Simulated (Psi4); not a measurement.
# Si2H3F3 (SMILES F[Si](F)(F)[SiH3]): a chain of runs

We compute a geometry optimisation (singlet Si2H3F3, PBE0/def2-SVPD), then a single-point energy (doublet [Si2H3F3]+, UPBE0/def2-SVPD), then a structure relaxation (doublet [Si2H3F3]+, UPBE0/def2-SVPD) of F3H3Si2. 

The calculation is run with Psi4 1.11.

### Step 1. The molecule

Si2H3F3 has 8 atoms, charge 0, and is taken as a singlet. SMILES: `F[Si](F)(F)[SiH3]`. The shape is that of a PBE0-D4/def2-TZVP optimisation. The run starts from this shape.

Bond lengths: F1–Si2 1.582 Å, Si2–F3 1.582 Å, Si2–F4 1.582 Å, Si2–Si5 2.328 Å, Si5–H6 1.484 Å, Si5–H7 1.484 Å, Si5–H8 1.484 Å. Some angles: F1–Si2–F3 107.0°, F1–Si2–F4 107.0°, F1–Si2–Si5 111.9°, F3–Si2–F4 107.0°, F3–Si2–Si5 111.9°, F4–Si2–Si5 111.9°, Si2–Si5–H6 108.7°, Si2–Si5–H7 108.7°, Si2–Si5–H8 108.7°, H6–Si5–H7 110.2°.

### Step 2. A geometry optimisation at PBE0/def2-SVPD (density fitting) (run 1)

File input.in:

```
memory 1.6 GB

molecule {
  0 1
  F      1.310500    -1.060500     1.504800
  Si     0.534400    -0.990500     0.128500
  F     -0.479300    -2.204500     0.107900
  F      1.595600    -1.255900    -1.013900
  Si    -0.550700     1.050400    -0.152600
  H     -1.525600     1.227900     0.951900
  H      0.460600     2.135800    -0.122800
  H     -1.253300     1.040400    -1.459500
  symmetry c1
}

set globals {
  basis def2-SVPD
}

energy_value, wavefunction = optimize("pbe0", return_wfn=True)
print_variables()
```

On the command line:

```sh
$ psi4 -i input.in -o input.out -n 1
```

input.out:

```text
[...]
  Running in c1 symmetry.
[...]
  Nuclear repulsion =  316.516510182888112
[...]
  Multiplicity = 1
[...]
  Nalpha       = 29
  Nbeta        = 29
[...]
    Number of basis functions: 141
[...]
   @DF-RKS iter   1:  -879.45026816235691   -4.20544e-01   4.31227e-03 ADIIS/DIIS
[...]
   @DF-RKS iter   6:  -879.57708615217166   -1.00044e-11   9.01971e-09 DIIS
[...]
  @DF-RKS Final Energy:  -879.57708615217166
   => Energetics <=
    Nuclear Repulsion Energy =            311.8550117530797365
    One-Electron Energy =               -1842.6250946878269588
    Two-Electron Energy =                 707.0500705579640908
    DFT Exchange-Correlation Energy =     -55.8570737753884501
    Empirical Dispersion Energy =           0.0000000000000000
    VV10 Nonlocal Energy =                  0.0000000000000000
    Total Energy =                       -879.5770861521716597
[...]
 Multipole Moments:
 ------------------------------------------------------------------------------------
     Multipole            Electronic (a.u.)      Nuclear  (a.u.)        Total (a.u.)
 ------------------------------------------------------------------------------------
 L = 1.  Multiply by 2.5417464519 to convert [e a0] to [Debye]
 Dipole X            :          3.9975292           -4.4945394           -0.4970103
 Dipole Y            :         -7.5195293            8.4556161            0.9360868
 Dipole Z            :          1.0383126           -1.1660879           -0.1277754
 Magnitude           :                                                    1.0675225
[...]
  -Total Gradient:
     Atom            X                  Y                   Z
    ------   -----------------  -----------------  -----------------
       1       -0.000051783554     0.000064006904    -0.000075934455
       2        0.000079168615     0.000058395233     0.000067374329
       3        0.000018599196    -0.000067821137     0.000107191849
       4       -0.000114021959     0.000042316591    -0.000095449937
       5       -0.000016276298     0.000026874220    -0.000071240619
       6       -0.000004060638     0.000024139941     0.000024080717
       7       -0.000019076988     0.000027723614    -0.000031989019
       8        0.000008013826     0.000019864942     0.000024623596
[...]
```

Standard output:

```text
Optimizer: Optimization complete!
```

Run time: 4.5 min. Hardware: 1 thread of AMD EPYC 7R43 (Zen 3), shared host; peak memory 1 GiB.

Step by step:

| step | energy from the first frame kept (eV) | largest force (eV/Å) |
| --- | --- | --- |
| 0 | 0.0000 | 1.5328 |
| 2 | -0.0723 | 0.0534 |
| 4 | -0.0720 | 0.0151 |
| 6 | -0.0724 | 0.0176 |
| 8 | -0.0715 | 0.0247 |
| 10 | -0.0700 | 0.1640 |
| 12 | -0.0717 | 0.0235 |
| 14 | -0.0664 | 0.2913 |
| 16 | -0.0723 | 0.0231 |
| 18 | -0.0721 | 0.0492 |
| 20 | -0.0698 | 0.0691 |
| 22 | -0.0699 | 0.0260 |
| 24 | -0.0703 | 0.0461 |
| 25 | -0.0701 | 0.0079 |

After the run. Bond lengths: F1–Si2 1.618 Å, Si2–F3 1.618 Å, Si2–F4 1.618 Å, Si2–Si5 2.331 Å, Si5–H6 1.490 Å, Si5–H7 1.490 Å, Si5–H8 1.490 Å. Some angles: F1–Si2–F3 106.4°, F1–Si2–F4 106.5°, F1–Si2–Si5 112.4°, F3–Si2–F4 106.5°, F3–Si2–Si5 112.3°, F4–Si2–Si5 112.2°, Si2–Si5–H6 108.3°, Si2–Si5–H7 108.2°, Si2–Si5–H8 108.2°, H6–Si5–H7 110.7°.

### Step 3. The doublet cation: a single-point energy at UPBE0/def2-SVPD (density fitting) (run 2)

File run.py:

```python
import psi4

psi4.set_memory('1600 MB')
psi4.set_num_threads(1)
psi4.set_output_file('psi4.out', False)

mol = psi4.geometry("""
1 2
F
Si 1 1.617515
F 2 1.617721 1 106.43893
F 2 1.617652 1 106.52554 3 -113.36552
Si 2 2.331019 1 112.403 3 123.36496
H 5 1.48987 2 108.26414 1 -58.77292
H 5 1.489833 6 110.68513 2 -118.49338
H 5 1.489751 7 110.66008 6 123.09986
units angstrom
symmetry c1
""")

psi4.set_options(dict(basis='def2-SVPD', reference='uks'))

E, wfn = psi4.energy("pbe0", molecule=mol, return_wfn=True)
print(f'pbe0 energy: {E:.10f} Eh')
```

On the command line:

```sh
$ python run.py
```

psi4.out:

```text
[...]
  Running in c1 symmetry.
[...]
  Nuclear repulsion =  311.854979416522383
[...]
  Multiplicity = 2
[...]
  Nalpha       = 29
  Nbeta        = 28
[...]
    Number of basis functions: 141
[...]
   @DF-UKS iter   1:  -879.01479445020220   -8.66568e-02   4.14518e-03 ADIIS/DIIS
[...]
   @DF-UKS iter   9:  -879.14179366411724   -3.68950e-08   3.66054e-07 DIIS
[...]
   @S^2 Observed:                7.533781927E-01
[...]
    Orbital Energies [Eh]
    ---------------------
    Alpha Occupied:
       1A    -66.653660     2A    -66.536876     3A    -25.028693
       4A    -25.028567     5A    -25.028529     6A     -5.722816
       7A     -5.629107     8A     -4.063473     9A     -4.060531
      10A     -4.060528    11A     -3.972910    12A     -3.962853
      13A     -3.962852    14A     -1.465023    15A     -1.437814
      16A     -1.437688    17A     -0.881462    18A     -0.810522
      19A     -0.760033    20A     -0.759934    21A     -0.731925
      22A     -0.703244    23A     -0.703207    24A     -0.680397
      25A     -0.680297    26A     -0.662468    27A     -0.632177
      28A     -0.622948    29A     -0.622880
    Alpha Virtual:
[...]
  @DF-UKS Final Energy:  -879.14179366411724
   => Energetics <=
    Nuclear Repulsion Energy =            311.8549794165223830
    One-Electron Energy =               -1828.7588861915214693
    Two-Electron Energy =                 693.3391753833533357
    DFT Exchange-Correlation Energy =     -55.5770622724714514
    Empirical Dispersion Energy =           0.0000000000000000
    VV10 Nonlocal Energy =                  0.0000000000000000
    Total Energy =                       -879.1417936641172446
[...]
 Multipole Moments:
 ------------------------------------------------------------------------------------
     Multipole            Electronic (a.u.)      Nuclear  (a.u.)        Total (a.u.)
 ------------------------------------------------------------------------------------
 L = 1.  Multiply by 2.5417464519 to convert [e a0] to [Debye]
 Dipole X            :         -5.3381284            7.4491737            2.1110453
 Dipole Y            :         -3.5155063            4.9052057            1.3896994
 Dipole Z            :         -2.6351936            3.6751702            1.0399765
 Magnitude           :                                                    2.7330071
[...]
```

The script printed:

```text
pbe0 energy: -879.1417936641 Eh
```

It took 16 s on 1 thread of AMD EPYC 7R43 (Zen 3), shared host; peak memory 0.87 GiB.

### Step 4. The doublet cation: a structure relaxation at UPBE0/def2-SVPD (density fitting) (run 3)

File job.dat:

```
memory 1600 MB

molecule geom {
  1 2
  F      1.314634    -1.070908     1.538554
  Si     0.528905    -0.980095     0.127619
  F     -0.496388    -2.230940     0.093248
  F      1.626563    -1.253521    -1.028748
  Si    -0.557259     1.063020    -0.154478
  H     -1.521929     1.237797     0.967385
  H      0.468976     2.142932    -0.139164
  H     -1.270226     1.033957    -1.462221
  symmetry c1
}

set {
  basis        def2-SVPD
  reference    uks
  geom_maxiter 50
}

energy_value = optimize("pbe0")
print_variables()
```

On the command line:

```sh
$ psi4 job.dat job.out -n 1
```

job.out:

```text
Psi4 1.11 release

gradient() will perform analytic gradient computation.

   => Loading Basis Set <=

    Name: DEF2-SVPD
    Role: ORBITAL
    Keyword: BASIS

         ---------------------------------------------------------
                                   SCF
                              UKS Reference
                        1 Threads,   1525 MiB Core
         ---------------------------------------------------------

  ==> Geometry <==

    Molecular point group: c1
    Full point group: C1

    Geometry (in Angstrom), charge = 1, multiplicity = 2:

[... 146 lines left out ...]
   @DF-UKS iter SAD:  -878.92813743277156   -8.78928e+02   0.00000e+00
[... 7 lines left out ...]
   @DF-UKS iter   8:  -879.14179366034102   -1.45226e-07   1.92402e-06 DIIS
[... 15 lines left out ...]
   @S^2 Observed:                7.533790388E-01
[... 54 lines left out ...]
    DFT Exchange-Correlation Energy =     -55.5770750443130481
[... 85 lines left out ...]
  @DF-UKS Final Energy:  -879.18240536799919
[... 33 lines left out ...]
 Dipole X            :          3.1171709           -4.1529433           -1.0357724
[... 171 lines left out ...]
    Weights Tolerance      =       1.00E-15
[... 11 lines left out ...]
  Cached 100.0% of DFT collocation blocks in 0.557 [GiB].

  Minimum eigenvalue in the overlap matrix is 4.5121370725E-04.
  Reciprocal condition number of the overlap matrix is 5.7630393982E-05.
    Using symmetric orthogonalization.

  ==> Iterations <==

                           Total Energy        Delta E     RMS |[F,P]|

   @DF-UKS iter   0:  -879.18120584286453   -8.79181e+02   7.71389e-05
   @DF-UKS iter   1:  -879.18243354079993   -1.22770e-03   6.66393e-06 DIIS
   @DF-UKS iter   2:  -879.18243363363501   -9.28351e-08   8.53965e-06 DIIS
   @DF-UKS iter   3:  -879.18243411901938   -4.85384e-07   1.51759e-06 DIIS
   @DF-UKS iter   4:  -879.18243414154404   -2.25247e-08   3.88949e-07 DIIS
   @DF-UKS iter   5:  -879.18243414580149   -4.25746e-09   1.58190e-07 DIIS
   @DF-UKS iter   6:  -879.18243414633503   -5.33532e-10   1.09687e-07 DIIS

[set-up sections that repeat, and orbital energies of the middle runs, are left out above]
```

Run time: 15 min. Hardware: 1 thread of AMD EPYC 7R43 (Zen 3), shared host.

Time ran out before the run finished.

### Step 5. Summary of results

| quantity | value |
| --- | --- |
| run 1, PBE0/def2-SVPD: total energy at the end | -879.57709 Eh |
| run 1, PBE0/def2-SVPD: dipole moment | 2.71 D |
| run 1, PBE0/def2-SVPD: HOMO energy | -9.63 eV |
| run 1, PBE0/def2-SVPD: LUMO energy | -0.47 eV |
| run 1, PBE0/def2-SVPD: HOMO–LUMO gap | 9.16 eV |
| doublet cation, run 2: total energy | -879.14179 Eh |
| doublet cation, run 2: HOMO energy (highest over α and β) | -16.69 eV |
| doublet cation, run 2: LUMO energy (lowest over α and β) | -14.00 eV |
| doublet cation, run 2: ⟨S²⟩ | 0.753 |
| doublet cation, run 3 | no result (timeout) |

The optimisation (run 1, PBE0/def2-SVPD) took 26 steps and changed the energy by -0.070 eV. 1 of the 3 runs did not end normally.
